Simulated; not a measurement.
# HfB2S3: one candidate of a structure search, part 3 of 3

Aim: relax a trial structure of HfB2S3 and see where it ends.

DFT PBE, scalar-relativistic, plane waves, PAW. Earlier steps stand in the parts before.

## 4. Full relaxation

The end of the coarse run is made exact in the group found at a tolerance of 0.06 Å and reduced to its primitive cell.

input.yaml

```yaml
crystal:
  lattice:
    - [3.7415763986, 0.0, 0.0]
    - [-1.8707881993, 3.2403002114, 0.0]
    - [0.0, 0.0, 9.8157884635]
  atoms:
    - { symbol: Hf, position: [0.3333333333, 0.6666666667, 0.5] }
    - { symbol: B, position: [0.3333333333, 0.6666666667, 0.081155272] }
    - { symbol: B, position: [0.3333333333, 0.6666666667, 0.918844728] }
    - { symbol: S, position: [0.0, 0.0, 0.0] }
    - { symbol: S, position: [0.3333333333, 0.6666666667, 0.2591972771] }
    - { symbol: S, position: [0.3333333333, 0.6666666667, 0.7408027229] }
basis:
  ecutwfc: 420
kpoints:
  mp_grid: { grid: [12, 12, 4] }
hamiltonian:
  xc: pbe
scf:
  occupations: { method: gaussian, width: 0.1 }
output:
  forces: true
  stress: true
  eigenvalues: true
  write_density: true
  write_potential: true
  elf: true
  volumetric_format: npy
relax:
  adjacent_minimum: "off"
  f_tol: 0.01
  max_steps: 80
  cell: { stress_tol: 0.05 }
```

Command:

```console
dft run input.yaml --threads 1 --pin off --max-ram 2048MiB --backend cpu --events-out ev --progress --plain --runs-dir out
```

The program printed:

```text
Warning: RAYON_NUM_THREADS=1 ignored (pool sized by the plan → 1); use --threads N
Engine: dft, x86_64-unknown-linux-gnu
Pseudopotentials: kind: paw
Pseudopotential: Hf, paw, valence charge 26, recommended cutoff 420 eV (normal), Hf.paw
Pseudopotential: B, paw, valence charge 3, recommended cutoff 420 eV (normal), B.paw
Pseudopotential: S, paw, valence charge 6, recommended cutoff 420 eV (normal), S.paw
Functional definition: PBE
  parameter kappa = 0.804
  parameter beta = 0.06672455060314922
  exchange = pbe_x(kappa = kappa, mu = beta*pi^2/3)
  correlation = pbe_c(beta = beta)
Crystal: 6 atoms, lattice volume = 119.005 Å³
Basis set: ecut = 420 eV, 2349 PW (Γ), exchange–correlation on 54×54×144 points (8 copies of the dense FFT grid, shifted against one another)
Bands: 31, of which v1, the nominal top of the filled ones, is band 25 counted from 1 (24 counted from 0)
Symmetry: 12 space group operations
Space group: P-6m2 (ITA 187), of the structure as read, at distance tolerance 4.9e-5 Å
k-points: 57 of 576 (time reversal used)
Non-local potential: Hf, projectors of the file, l = 0: 3, l = 1: 2, l = 2: 2, l = 3: 3
Non-local potential: B, projectors of the file, l = 0: 2, l = 1: 2, l = 2: 1
Non-local potential: S, projectors of the file, l = 0: 2, l = 1: 2, l = 2: 2
PAW form: soft (Blöchl's): semilocal exchange-correlation on the pseudo side does not see the compensation charge
PAW one-centre angular grid: Hf, 590 points (default); XC on 64 Gauss nodes
PAW one-centre angular grid: B, 110 points (default); XC on 64 Gauss nodes
PAW one-centre angular grid: S, 110 points (default); XC on 64 Gauss nodes
Initial density: superposition of atomic densities (neutral atoms: chi_scale 0, normalization atom), corrected by the library's trained network
Initial wavefunctions: pseudopotential atomic-orbital guess
Functional: x = pbe(κ = 0.804, μ = 0.2195149727645171), c = pbe(β = 0.06672455060314922)
SCF iter   1: F=—  HF=-18737.404120 eV  |F-HF|=—  |Δ(HF+E_count)|=         —  Δρ=6.68e-3  dr2=9.56e-2  ethr=1.77e-3  ⟨swp⟩=5.6  Hψ=7285  notcnv=0
preconditioner: auto → Kerker (q_TF=auto, 2.361 Å⁻¹)  [metal: Δε(μ)=0.012 eV  Ē_g=10.427 eV  σ=0.100 eV  W_gap=0.07  n_scr=36 (ndim 8)  ℏωp=22.1 eV  f_vac=0.006  D(μ)=2.41/eV (n_scr^D=4)]
SCF iter   2: F=—  HF=-18737.390438 eV  |F-HF|=—  |Δ(HF+E_count)|=   1.37e-2  Δρ=3.81e-3  dr2=3.02e-2  ethr=1.91e-4  ⟨swp⟩=1.1  Hψ=2228  notcnv=0
SCF iter   3: F=—  HF=-18737.384871 eV  |F-HF|=—  |Δ(HF+E_count)|=   5.57e-3  Δρ=7.72e-4  dr2=6.14e-3  ethr=6.04e-5  ⟨swp⟩=2.1  Hψ=2376  notcnv=0
SCF iter   4: F=—  HF=-18737.384442 eV  |F-HF|=—  |Δ(HF+E_count)|=   4.28e-4  Δρ=5.46e-4  dr2=1.39e-3  ethr=1.23e-5  ⟨swp⟩=2.0  Hψ=2088  notcnv=0
SCF iter   5: F=—  HF=-18737.384543 eV  |F-HF|=—  |Δ(HF+E_count)|=   1.01e-4  Δρ=3.03e-4  dr2=4.25e-4  ethr=2.78e-6  ⟨swp⟩=2.0  Hψ=2935  notcnv=0
SCF iter   6: F=—  HF=-18737.384427 eV  |F-HF|=—  |Δ(HF+E_count)|=   1.16e-4  Δρ=9.55e-5  dr2=2.22e-5  ethr=8.50e-7  ⟨swp⟩=2.7  Hψ=3303  notcnv=0
SCF iter   7: F=—  HF=-18737.384405 eV  |F-HF|=—  |Δ(HF+E_count)|=   2.26e-5  Δρ=2.75e-5  dr2=2.85e-6  ethr=4.43e-8  ⟨swp⟩=2.5  Hψ=3053  notcnv=0  defer=5
SCF iter   8: F=—  HF=-18737.384406 eV  |F-HF|=—  |Δ(HF+E_count)|=   1.07e-6  Δρ=9.76e-6  dr2=2.05e-7  ethr=5.71e-9  ⟨swp⟩=2.0  Hψ=2408  notcnv=0  defer=5
SCF iter   9: F=-18737.384406 eV  HF=-18737.384406 eV  |F-HF|=2.34e-9  |Δ(HF+E_count)|=   7.40e-8  Δρ=4.26e-6  dr2=3.60e-8  ethr=2.00e-10  ⟨swp⟩=14.1  Hψ=13217  notcnv=0
SCF 1 converged in 9 iterations: F = -18737.384406 eV  dr2 = 3.60e-8
relax step   1: F+E_penalty+E_count = -18737.38440583 eV  Δ(F+E_penalty+E_count) = +0.000e0 eV  max|allowed force component| = 1.774e-1 eV/Å  Δτ_max = 0.0000 Å  P = +0.163 GPa  Ω = 119.005 Å³  (9 SCF iters, dr2 threshold 1.00e-7 eV, accepted)
Crystal: 6 atoms, lattice volume = 119.202 Å³
Initial density: handed on by an earlier stage of this run
Initial wavefunctions: those handed on with the density
iter 1 solved again at ethr=3.16e-6 eV; its pass at ethr=3.10e-3 eV (dr2=1.58e-3 eV) is discarded
SCF iter   1: F=—  HF=-18737.385140 eV  |F-HF|=—  |Δ(HF+E_count)|=         —  Δρ=4.82e-4  dr2=1.59e-3  ethr=3.16e-6  ⟨swp⟩=1.0  Hψ=7486  notcnv=0
preconditioner: auto → Kerker (q_TF=auto, 2.361 Å⁻¹)  [metal: Δε(μ)=0.024 eV  Ē_g=10.434 eV  σ=0.100 eV  W_gap=0.14  n_scr=36 (ndim 8)  ℏωp=22.0 eV  f_vac=0.005  D(μ)=2.31/eV (n_scr^D=4)]
SCF iter   2: F=—  HF=-18737.384999 eV  |F-HF|=—  |Δ(HF+E_count)|=   1.42e-4  Δρ=2.24e-4  dr2=2.29e-4  ethr=3.16e-6  ⟨swp⟩=1.0  Hψ=1769  notcnv=0
SCF iter   3: F=—  HF=-18737.384922 eV  |F-HF|=—  |Δ(HF+E_count)|=   7.62e-5  Δρ=6.96e-5  dr2=3.37e-5  ethr=4.58e-7  ⟨swp⟩=2.6  Hψ=2833  notcnv=0
SCF iter   4: F=—  HF=-18737.384916 eV  |F-HF|=—  |Δ(HF+E_count)|=   6.05e-6  Δρ=4.22e-5  dr2=5.56e-6  ethr=6.75e-8  ⟨swp⟩=2.1  Hψ=2508  notcnv=0
SCF iter   5: F=—  HF=-18737.384916 eV  |F-HF|=—  |Δ(HF+E_count)|=   7.09e-7  Δρ=2.04e-5  dr2=2.30e-6  ethr=1.11e-8  ⟨swp⟩=2.4  Hψ=2952  notcnv=0
SCF iter   6: F=-18737.384916 eV  HF=-18737.384916 eV  |F-HF|=2.31e-9  |Δ(HF+E_count)|=   1.34e-7  Δρ=6.92e-6  dr2=1.37e-7  ethr=1.20e-9  ⟨swp⟩=8.0  Hψ=13023  notcnv=0
SCF 2 converged in 6 iterations: F = -18737.384916 eV  dr2 = 1.37e-7
relax step   2: F+E_penalty+E_count = -18737.38491566 eV  Δ(F+E_penalty+E_count) = -5.098e-4 eV  max|allowed force component| = 9.221e-2 eV/Å  Δτ_max = 0.0016 Å  P = -0.021 GPa  Ω = 119.202 Å³  energy of the carried Pulay correction = -6.163e-5 eV  (6 SCF iters, dr2 threshold 6.00e-7 eV, accepted)
Crystal: 6 atoms, lattice volume = 119.158 Å³
iter 1 solved again at ethr=6.73e-7 eV; its pass at ethr=3.10e-3 eV (dr2=3.36e-4 eV) is discarded
SCF iter   1: F=—  HF=-18737.385149 eV  |F-HF|=—  |Δ(HF+E_count)|=         —  Δρ=2.91e-4  dr2=3.35e-4  ethr=6.73e-7  ⟨swp⟩=1.1  Hψ=7440  notcnv=0
preconditioner: auto → Kerker (q_TF=auto, 2.361 Å⁻¹)  [metal: Δε(μ)=0.014 eV  Ē_g=10.435 eV  σ=0.100 eV  W_gap=0.08  n_scr=36 (ndim 8)  ℏωp=22.0 eV  f_vac=0.005  D(μ)=2.36/eV (n_scr^D=4)]
SCF iter   2: F=—  HF=-18737.385076 eV  |F-HF|=—  |Δ(HF+E_count)|=   7.36e-5  Δρ=1.33e-4  dr2=4.00e-5  ethr=6.70e-7  ⟨swp⟩=1.0  Hψ=1767  notcnv=0
SCF iter   3: F=—  HF=-18737.385068 eV  |F-HF|=—  |Δ(HF+E_count)|=   7.31e-6  Δρ=3.03e-5  dr2=3.49e-6  ethr=7.99e-8  ⟨swp⟩=2.0  Hψ=2582  notcnv=0
SCF iter   4: F=—  HF=-18737.385068 eV  |F-HF|=—  |Δ(HF+E_count)|=   9.42e-7  Δρ=1.66e-5  dr2=5.64e-7  ethr=1.06e-9  ⟨swp⟩=11.2  Hψ=15215  notcnv=0
SCF iter   5: F=-18737.385067 eV  HF=-18737.385067 eV  |F-HF|=1.40e-7  |Δ(HF+E_count)|=   1.57e-7  Δρ=7.02e-6  dr2=2.34e-7  ethr=1.06e-9  ⟨swp⟩=8.6  Hψ=11155  notcnv=0
SCF 3 converged in 5 iterations: F = -18737.385067 eV  dr2 = 2.34e-7
relax step   3: F+E_penalty+E_count = -18737.38506725 eV  Δ(F+E_penalty+E_count) = -1.516e-4 eV  max|allowed force component| = 1.243e-2 eV/Å  Δτ_max = 0.0015 Å  P = -0.025 GPa  Ω = 119.158 Å³  energy of the carried Pulay correction = -4.785e-5 eV  (5 SCF iters, dr2 threshold 5.31e-7 eV, accepted)
Crystal: 6 atoms, lattice volume = 119.121 Å³
iter 1 solved again at ethr=9.50e-8 eV; its pass at ethr=3.10e-3 eV (dr2=4.75e-5 eV) is discarded
SCF iter   1: F=—  HF=-18737.385130 eV  |F-HF|=—  |Δ(HF+E_count)|=         —  Δρ=7.44e-5  dr2=4.72e-5  ethr=9.50e-8  ⟨swp⟩=1.1  Hψ=7520  notcnv=0
preconditioner: auto → Kerker (q_TF=auto, 2.361 Å⁻¹)  [metal: Δε(μ)=0.016 eV  Ē_g=10.436 eV  σ=0.100 eV  W_gap=0.09  n_scr=36 (ndim 8)  ℏωp=22.0 eV  f_vac=0.005  D(μ)=2.35/eV (n_scr^D=4)]
SCF iter   2: F=—  HF=-18737.385088 eV  |F-HF|=—  |Δ(HF+E_count)|=   4.18e-5  Δρ=3.39e-5  dr2=7.52e-6  ethr=9.45e-8  ⟨swp⟩=1.0  Hψ=1767  notcnv=0
SCF iter   3: F=—  HF=-18737.385086 eV  |F-HF|=—  |Δ(HF+E_count)|=   2.51e-6  Δρ=1.52e-5  dr2=2.06e-6  ethr=1.50e-8  ⟨swp⟩=2.2  Hψ=2498  notcnv=0
SCF iter   4: F=—  HF=-18737.385086 eV  |F-HF|=—  |Δ(HF+E_count)|=   2.47e-7  Δρ=9.15e-6  dr2=3.43e-7  ethr=4.13e-9  ⟨swp⟩=2.0  Hψ=2166  notcnv=0
SCF iter   5: F=—  HF=-18737.385086 eV  |F-HF|=—  |Δ(HF+E_count)|=   5.80e-8  Δρ=4.37e-6  dr2=5.58e-8  ethr=6.86e-10  ⟨swp⟩=2.0  Hψ=2737  notcnv=0
SCF iter   6: F=-18737.385086 eV  HF=-18737.385086 eV  |F-HF|=1.19e-9  |Δ(HF+E_count)|=   1.01e-8  Δρ=1.11e-6  dr2=2.27e-9  ethr=1.93e-11  ⟨swp⟩=6.2  Hψ=11299  notcnv=0
SCF 4 converged in 6 iterations: F = -18737.385086 eV  dr2 = 2.27e-9
relax step   4: F+E_penalty+E_count = -18737.38508563 eV  Δ(F+E_penalty+E_count) = -1.837e-5 eV  max|allowed force component| = 1.264e-3 eV/Å  Δτ_max = 0.0004 Å  P = -0.000 GPa  Ω = 119.121 Å³  energy of the carried Pulay correction = -3.620e-5 eV  (6 SCF iters, dr2 threshold 9.65e-9 eV, accepted)
Initial wavefunctions: pseudopotential atomic-orbital guess (no wavefunctions were taken with the density)
iter 1 solved again at ethr=2.48e-7 eV; its pass at ethr=3.10e-3 eV (dr2=1.24e-4 eV) is discarded
SCF iter   1: F=—  HF=-18737.385157 eV  |F-HF|=—  |Δ(HF+E_count)|=         —  Δρ=2.72e-6  dr2=4.18e-9  ethr=2.48e-7  ⟨swp⟩=3.5  Hψ=12321  notcnv=0
eigensolver tolerance schedule: the retry pair's looser diagonalisation over-reported the residual by 29674.33 of it (diagonalisation noise at an unbounded share of the residual, at the tolerance the schedule requests for it); recorded, not acted on — ethr = c·dr2/N_el stays at c = 1.0e-1
preconditioner: auto → Kerker (q_TF=auto, 2.361 Å⁻¹)  [metal: Δε(μ)=0.017 eV  Ē_g=10.436 eV  σ=0.100 eV  W_gap=0.10  n_scr=36 (ndim 8)  ℏωp=22.0 eV  f_vac=0.005  D(μ)=2.34/eV (n_scr^D=4)]
SCF iter   2: F=—  HF=-18737.385121 eV  |F-HF|=—  |Δ(HF+E_count)|=   3.55e-5  Δρ=1.45e-6  dr2=2.16e-9  ethr=8.36e-12  ⟨swp⟩=3.9  Hψ=4778  notcnv=0
SCF iter   3: F=—  HF=-18737.385121 eV  |F-HF|=—  |Δ(HF+E_count)|=  9.24e-10  Δρ=8.20e-7  dr2=8.59e-10  ethr=4.32e-12  ⟨swp⟩=2.0  Hψ=2763  notcnv=0
SCF iter   4: F=—  HF=-18737.385121 eV  |F-HF|=—  |Δ(HF+E_count)|=  8.77e-10  Δρ=2.98e-7  dr2=3.93e-10  ethr=1.72e-12  ⟨swp⟩=2.0  Hψ=2847  notcnv=0
SCF iter   5: F=—  HF=-18737.385121 eV  |F-HF|=—  |Δ(HF+E_count)|=  1.82e-11  Δρ=2.10e-7  dr2=1.12e-10  ethr=1.00e-12  ⟨swp⟩=2.0  Hψ=2116  notcnv=0
SCF iter   6: F=-18737.385121 eV  HF=-18737.385121 eV  |F-HF|=3.64e-12  |Δ(HF+E_count)|=  3.64e-11  Δρ=3.90e-8  dr2=9.59e-12  ethr=1.00e-12  ⟨swp⟩=7.2  Hψ=9078  notcnv=0
SCF 5 converged in 6 iterations: F = -18737.385121 eV  dr2 = 9.59e-12
relax step   5: F+E_penalty+E_count = -18737.38512104 eV  Δ(F+E_penalty+E_count) = -3.541e-5 eV  max|allowed force component| = 1.258e-3 eV/Å  Δτ_max = 0.0000 Å  P = -0.000 GPa  Ω = 119.121 Å³  stress off target by 4.12e-3 GPa  SCF on the basis re-selected at this cell (its energy is not comparable with the rows above)  (6 SCF iters)
basis re-selected at this cell: Δ(F+E_penalty+E_count) = -3.541e-5 eV, ΔP = +0.000 GPa vs the last step (what re-selecting the basis moved, of the pressure what is left beyond the Pulay correction that the steps carried, after the strain that the cell walked since its last selection, with what the two solves' SCF thresholds leave and, on support functions, any second-order correction that the steps lacked; it is no measure of the basis error at this ecutwfc). This SCF's stress stands 4.12e-3 GPa from its target on what of the cell is left free (relax.cell.stress_tol is 5.00e-2 GPa) and its largest allowed force component is 1.26e-3 eV/Å (relax.f_tol is 1.00e-2 eV/Å): within both
SCF converged after 6 iterations
Free energy (F): -18737.385121 eV
Harris-Foulkes:  -18737.385121 eV  (|F-HF|=3.64e-12)
Internal energy: -18737.373418 eV  (E = F + TS)
E sigma→0 (E₀):  -18737.379269 eV
Entropy (-TS):   -0.011703 eV (-1.951 meV/atom)
Fermi energy:    7.698725 eV
--- Per-component energies (eV) ---
  E_band       = -301.578410
  E_kinetic    = 828.796469
  E_local      = -9095.858266  (includes V_loc(G=0)·N_el)
  E_nonlocal   = -1133.245831
  E_hartree    = 4144.739311
  E_xc         = -649.659986
  E_vxc        = -596.708700  (∫ρ·V_xc dr)
  E_paw        = -8884.143164  (= ΣΔE_a)
  E_vpaw       = 1405.959461  (= ΣTr[D̂ρ^β])
  E_aug_tail   = -0.000002  (compensation charges beyond the density's cutoff)
  E_ewald      = -3948.001950
  E_smearing   = -0.011703  (= −TS)
  E_closure    = -0.000000  (closes the sum)
  Σ components = -18737.385121   (vs F -18737.385121, Δ=0.00e0)
--- Forces (eV/Å), atoms counted from 1 ---
  atom   1  Hf     0.00000000     0.00000000     0.00000000
  atom   2  B     -0.00000000    -0.00000000    -0.00029120
  atom   3  B     -0.00000000    -0.00000000     0.00029120
  atom   4  S     -0.00000000     0.00000000     0.00000000
  atom   5  S     -0.00000000    -0.00000000     0.00125803
  atom   6  S      0.00000000    -0.00000000    -0.00125803
  max |Σ_I F_I| component: 5.91e-16 eV/Å
--- Stress (GPa, compression-positive) ---
       -0.002084       0.000000       0.000000
        0.000000      -0.002084       0.000000
        0.000000       0.000000       0.004117
  P = ⅓ Tr σ = -0.0000 GPa (-0.000 kbar)
--- Band table (eV; the first three rows and the last of 57) ---
  k-point 0: bands = ["-55.6768", "-24.4362", "-24.1842", "-24.1842", "-8.3555", "-6.6684", "-6.1229", "-5.6823", "-5.6662", "-5.6436", "-5.6436", "-5.6147", "-5.6147", "-5.5928", "0.2284", "0.5012", "2.5877", "2.8263", "2.8263", "4.4018", "5.1108", "5.3249", "5.3249", "6.1502", "6.1502", "8.5334", "8.5334", "8.8913", "8.8913", "9.4023", "9.4023"]
  k-point 1: bands = ["-55.6768", "-24.4362", "-24.1842", "-24.1842", "-8.3410", "-6.7893", "-6.0267", "-5.6823", "-5.6662", "-5.6436", "-5.6436", "-5.6147", "-5.6147", "-5.5484", "-0.3315", "1.1301", "2.6428", "2.8217", "2.8217", "4.2854", "5.0441", "5.4343", "5.4343", "6.0186", "6.0186", "8.5270", "8.5270", "8.5781", "8.5781", "10.0314", "10.0314"]
  k-point 2: bands = ["-55.6768", "-24.4362", "-24.1842", "-24.1842", "-8.3258", "-6.8834", "-5.9657", "-5.6823", "-5.6662", "-5.6436", "-5.6436", "-5.6147", "-5.6147", "-5.4951", "-0.6034", "1.4687", "2.7370", "2.8171", "2.8171", "4.1178", "4.9898", "5.6807", "5.6807", "5.7494", "5.7494", "8.4147", "8.4147", "8.5348", "8.5348", "10.1652", "10.7761"]
  k-point 56: bands = ["-55.6731", "-24.4227", "-24.2514", "-24.2514", "-6.3594", "-6.3513", "-6.2269", "-5.6801", "-5.6709", "-5.6415", "-5.6415", "-5.6192", "-5.6192", "-5.5727", "-2.6494", "0.2319", "0.3789", "2.3467", "2.5787", "3.7999", "3.8621", "4.2871", "5.6104", "7.5738", "8.0343", "8.1578", "8.6358", "9.0876", "9.5219", "9.8273", "10.4111"]
--- Relaxed structure (4 steps of the walk, 4 accepted, 1 SCFs on fresh bases) ---
  F+E_penalty+E_count = -18737.38512104 eV   max|allowed force component| = 1.258e-3 eV/Å   (the final SCF, on the basis selected at the relaxed cell)
  cell:  # Å, volume = 119.1207 Å³
    - [3.7415950401207327, -1.250140412709226e-32, 0.0]
    - [-1.8707975200603664, 3.2403163554184107, 0.0]
    - [0.0, 0.0, 9.825240947349512]
  atoms:
    - { symbol: Hf, position: [0.33333333333333326, 0.6666666666666665, 0.49999999999999994] }
    - { symbol: B, position: [0.33333333333333326, 0.6666666666666665, 0.08140253809285822] }
    - { symbol: B, position: [0.33333333333333326, 0.6666666666666665, 0.9185974619071418] }
    - { symbol: S, position: [1.232595164407831e-32, -4.625929269486895e-17, 7.363661625466013e-21] }
    - { symbol: S, position: [0.33333333333333326, 0.6666666666666665, 0.2590027726159932] }
    - { symbol: S, position: [0.33333333333333326, 0.6666666666666665, 0.7409972273840069] }
```

It took 95 s on 1 thread of Intel Xeon Platinum 8488C (Sapphire Rapids), shared host; peak memory 0.5 GiB.

Step by step:

```
step  energy from step 1 (eV/cell)  largest force component (eV/Å)  pressure (GPa)  volume (Å³)
   1                        0.0000                          0.1774            0.16       119.00
   2                       -0.0005                          0.0922           -0.02       119.20
   3                       -0.0007                          0.0124           -0.02       119.16
   4                       -0.0007                          0.0013            0.00       119.12
   5                       -0.0007                          0.0013            0.00       119.12
```

Step 1 is the start. Step 5 repeats the geometry before it on a plane-wave basis chosen anew for that cell, so its energy need not be comparable with the rows above.

|  | before | after | change |
| --- | --- | --- | --- |
| a (Å) | 3.742 | 3.742 | 0.0 % |
| b (Å) | 3.742 | 3.742 | 0.0 % |
| c (Å) | 9.816 | 9.825 | +0.1 % |
| volume (Å³/atom) | 19.83 | 19.85 | +0.1 % |
| shortest distance (Å) | 1.593 | 1.600 | +0.4 % |
| space group (0.01 Å) | P-6m2 | P-6m2 | same |

The run keeps the 12 symmetry operations of the start, so it could not have lowered the symmetry.

Density in a lattice plane of the grid's cell (edges 3.74 and 9.83 Å, at 0.667 of the third edge), which holds Hf and B and S.

Ten even steps from '0' (0.04 e/Å³) to '9' (31.12 e/Å³):
```
0000000000
0000000000
0000000000
0000000000
0000000000
0000000000
0000000000
0000000000
0013300000
0039820000
0013300000
0000000000
0000000000
0000000000
0000000000
0000000000
0000000000
0000000000
0000000000
0000000000
```
Columns run along the first of these edges and rows up along the second, over one cell in 10 and 20 even steps from the bottom left corner. Atoms in the plane (fractional): Hf at (0.33, 0.50), B at (0.33, 0.08), B at (0.33, 0.92), S at (0.33, 0.26), S at (0.33, 0.74).

ELF in the same plane.

Ten even steps from ' ' (0.03) to '@' (0.94):
```
--==++====++====++++
::==::    ----::::::
..++%%@@@@##==      
==##%%##%%%%##::    
##@@**  ..%%%%++  ..
##@@%%++**@@@@++  ..
==##########**::    
    ..::..    ......
..::##%%%%++....==--
..++%%%%%%%%--::++==
..::##%%%%++....==--
    ..::..    ......
==##########**::    
##@@%%++**@@@@++  ..
##@@**  ..%%%%++  ..
==##%%##%%%%##::    
..++%%@@@@##==      
::==::    ----::::::
--==++====++====++++
====%%@@@@##--==****
```
Columns run along the first of these edges and rows up along the second, over one cell in 10 and 20 even steps from the bottom left corner. Atoms in the plane (fractional): Hf at (0.33, 0.50), B at (0.33, 0.08), B at (0.33, 0.92), S at (0.33, 0.26), S at (0.33, 0.74).

Both are smooth fields of the valence electrons: close to the nuclei they are not physical.

Maxima of ELF outside the ion cores: 0.94 on the B–B line, 0.8 Å from B; 0.91 beside S, off the lines to its neighbours, 0.8 Å from S; 0.89 on the B–S line, 0.8 Å from B.

## 5. Results

The summary covers parts 1 to 3. Changes of volume or cell count from the first structure of part 1.

| quantity | value |
| --- | --- |
| symmetry at the end (tolerance 0.05 Å) | space group P-6m2 (No. 187) |
| conventional cell | a = 3.742 Å, b = 3.742 Å, c = 9.825 Å, α = 90.00°, β = 90.00°, γ = 120.00° |
| volume | 19.85 Å³/atom |
| energy over the elements | +0.33 eV/atom |
| gap on the mesh | none (metal) |

What this shows: The space group P-6m2 (No. 187) is kept, and the volume per atom grows by 37.3 % from the first guess. The formation energy is positive, so the separate elements lie lower. No finished test with a distortion of lower symmetry is shown, so the end may be a saddle point. The runs treat Hf without spin-orbit coupling. Where forces pass 15 eV/Å atoms stand far too close, the PAW spheres overlap strongly and those numbers are rough.
